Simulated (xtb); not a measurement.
# GFN2-xTB run of C2H8AsBS (SMILES CSB(C)[AsH2])

We compute a geometry optimisation of C2H8AsBS. 

The results are computed with xtb 6.7.1.

2 further runs of the same task are left out: 2 set aside as unsound or not needed.

## 1. Starting point

C2H8AsBS: 13 atoms, total charge 0, spin state singlet. SMILES: `CSB(C)[AsH2]`. All atoms were displaced at random from a relaxed shape. The run starts from this shape.

Bond lengths: C1–S2 1.773 Å, S2–B3 1.864 Å, B3–C4 1.550 Å, B3–As5 1.994 Å, C1–H6 1.023 Å, C1–H7 1.073 Å, C1–H8 1.144 Å, C4–H9 1.176 Å, C4–H10 1.058 Å, C4–H11 1.065 Å, As5–H12 1.501 Å, As5–H13 1.447 Å. Some angles: C1–S2–B3 102.1°, S2–B3–C4 112.7°, S2–B3–As5 123.3°, C4–B3–As5 124.0°, S2–C1–H6 106.5°, S2–C1–H7 115.0°, S2–C1–H8 105.8°, B3–C4–H9 114.9°, B3–C4–H10 109.9°, B3–C4–H11 118.8°.

## 2. A geometry optimisation at GFN2-xTB

The input, xtb.inp:

```
$opt
   hessian=lindh-d2
$end
```

The input, coord:

```
$coord
     -4.055106599051     -0.484299011219      1.657970112702  c
     -1.638789392537     -2.567797652664      0.635798354630  s
      0.983545756084     -0.341284538107     -0.121830643255  b
      3.368625789758     -1.706460485060     -1.133778982992  c
      0.754888895004      3.380531064343      0.416722405002  as
     -5.584178492792     -1.586330595317      2.089678045872  h
     -4.815022165546      0.720136831572      0.214408326100  h
     -3.214783185952      0.622986011505      3.314825286990  h
      3.844723389596     -1.300944155976     -3.266523887244  h
      4.974930790212     -1.137312770845     -0.088836025119  h
      3.378962591660     -3.718678657084     -1.201109924812  h
     -1.108022015913      3.840263635942     -1.672143058636  h
      2.675001815714      3.965382402653     -1.440198074100  h
$end
```

Run with:

```console
$ xtb --opt normal --gfn 2 -I xtb.inp --parallel 1 -- coord | tee xtb.out
```

Log:

```text
* xtb version 6.7.1
[...]
          :  # basis functions                  40          :
[...]
          :  # electrons                        30          :
[...]
          :  Hamiltonian                  GFN2-xTB          :
[...]
          :  net charge                          0          :
          :  unpaired electrons                  0          :
[...]
   *** convergence criteria satisfied after 14 iterations ***
[...]
   *** GEOMETRY OPTIMIZATION CONVERGED AFTER 8 ITERATIONS ***
[...]
   *** convergence criteria satisfied after 3 iterations ***
[...]
         ::                     SUMMARY                     ::
         :::::::::::::::::::::::::::::::::::::::::::::::::::::
         :: total energy             -15.200297284883 Eh    ::
         :: gradient norm              0.000556523771 Eh/a0 ::
         :: HOMO-LUMO gap              3.687884625511 eV    ::
         ::.................................................::
         :: SCC energy               -15.347083705980 Eh    ::
         :: -> isotropic ES            0.023291561100 Eh    ::
         :: -> anisotropic ES          0.001342251129 Eh    ::
         :: -> anisotropic XC          0.006866393872 Eh    ::
         :: -> dispersion             -0.008983490605 Eh    ::
         :: repulsion energy           0.146786421098 Eh    ::
         :: add. restraining           0.000000000000 Eh    ::
         :: total charge               0.000000000000 e     ::
         :::::::::::::::::::::::::::::::::::::::::::::::::::::
[...]
        15        2.0000           -0.3693910             -10.0516 (HOMO)
        16                         -0.2338638              -6.3638 (LUMO)
[...]
     #   Z          covCN         q      C6AA      α(0)
     1   6 c        3.743    -0.057    21.665     6.640
     2  16 s        1.926    -0.231   150.944    20.678
     3   5 b        2.746     0.245    17.704     7.043
     4   6 c        3.689    -0.185    24.347     7.062
     5  33 as       2.938     0.021   213.602    26.783
     6   1 h        0.925     0.061     2.182     2.310
     7   1 h        0.925     0.058     2.225     2.333
     8   1 h        0.925     0.060     2.202     2.321
     9   1 h        0.924     0.044     2.398     2.422
    10   1 h        0.924     0.039     2.464     2.455
    11   1 h        0.925     0.030     2.587     2.515
    12   1 h        0.971    -0.043     3.918     3.093
    13   1 h        0.972    -0.042     3.891     3.083
[...]
     #   Z sym  total        # sym  WBO       # sym  WBO       # sym  WBO
 ---------------------------------------------------------------------------
     1   6 c    3.982 --     2 s    0.995     6 h    0.985     7 h    0.974
                             8 h    0.972
     2  16 s    2.319 --     3 b    1.273     1 c    0.995
     3   5 b    3.418 --     2 s    1.273     4 c    1.041     5 as   1.004
     4   6 c    3.974 --     3 b    1.041    11 h    0.984    10 h    0.959
                             9 h    0.955
     5  33 as   3.018 --     3 b    1.004    13 h    0.974    12 h    0.955
     6   1 h    0.996 --     1 c    0.985
     7   1 h    0.997 --     1 c    0.974
     8   1 h    0.996 --     1 c    0.972
     9   1 h    0.998 --     4 c    0.955
    10   1 h    0.998 --     4 c    0.959
    11   1 h    0.999 --     4 c    0.984
[...]
molecular dipole:
                 x           y           z       tot (Debye)
 q only:       -0.213       0.343       0.264
   full:       -0.124       0.046      -0.049       0.359
molecular quadrupole (traceless):
[...]
          | TOTAL ENERGY              -15.200297284883 Eh   |
          | GRADIENT NORM               0.000556523771 Eh/α |
          | HOMO-LUMO GAP               3.687884625511 eV   |
           -------------------------------------------------
[...]
```

Standard error:

```text
normal termination of xtb
```

It took 0.22 s on 1 thread of Intel Xeon at 2.50GHz (Skylake/Cascade Lake), shared host.

Step by step:

| step | energy from the first frame kept (eV) |
| --- | --- |
| 0 | 0.0000 |
| 1 | -0.4593 |
| 2 | -0.5316 |
| 3 | -0.5388 |
| 4 | -0.5411 |
| 5 | -0.5416 |
| 6 | -0.5418 |
| 7 | -0.5419 |

After the run. Bond lengths: C1–S2 1.830 Å, S2–B3 1.772 Å, B3–C4 1.582 Å, B3–As5 2.033 Å, C1–H6 1.085 Å, C1–H7 1.088 Å, C1–H8 1.088 Å, C4–H9 1.092 Å, C4–H10 1.093 Å, C4–H11 1.089 Å, As5–H12 1.508 Å, As5–H13 1.500 Å. Some angles: C1–S2–B3 104.1°, S2–B3–C4 116.7°, S2–B3–As5 123.1°, C4–B3–As5 120.1°, S2–C1–H6 107.1°, S2–C1–H7 109.5°, S2–C1–H8 109.6°, B3–C4–H9 110.3°, B3–C4–H10 111.0°, B3–C4–H11 114.1°.

## 3. What came out

Level: GFN2-xTB.

| quantity | value |
| --- | --- |
| total energy at the end | -15.20030 Eh |
| dipole moment | 0.36 D |
| HOMO energy | -10.05 eV |
| LUMO energy | -6.36 eV |
| HOMO–LUMO gap | 3.69 eV |
| dispersion energy | -23.59 kJ/mol |
| mean polarisability (D4 model) | 88.7 bohr³ |

In words: At the final geometry: Bond lengths: C1–S2 1.830 Å, S2–B3 1.772 Å, B3–C4 1.582 Å, B3–As5 2.033 Å, C1–H6 1.085 Å, C1–H7 1.088 Å, C1–H8 1.088 Å, C4–H9 1.092 Å, C4–H10 1.093 Å, C4–H11 1.089 Å, As5–H12 1.508 Å, As5–H13 1.500 Å. Some angles: C1–S2–B3 104.1°, S2–B3–C4 116.7°, S2–B3–As5 123.1°, C4–B3–As5 120.1°, S2–C1–H6 107.1°, S2–C1–H7 109.5°, S2–C1–H8 109.6°, B3–C4–H9 110.3°, B3–C4–H10 111.0°, B3–C4–H11 114.1°. The optimisation took 8 steps and changed the energy by -0.542 eV.
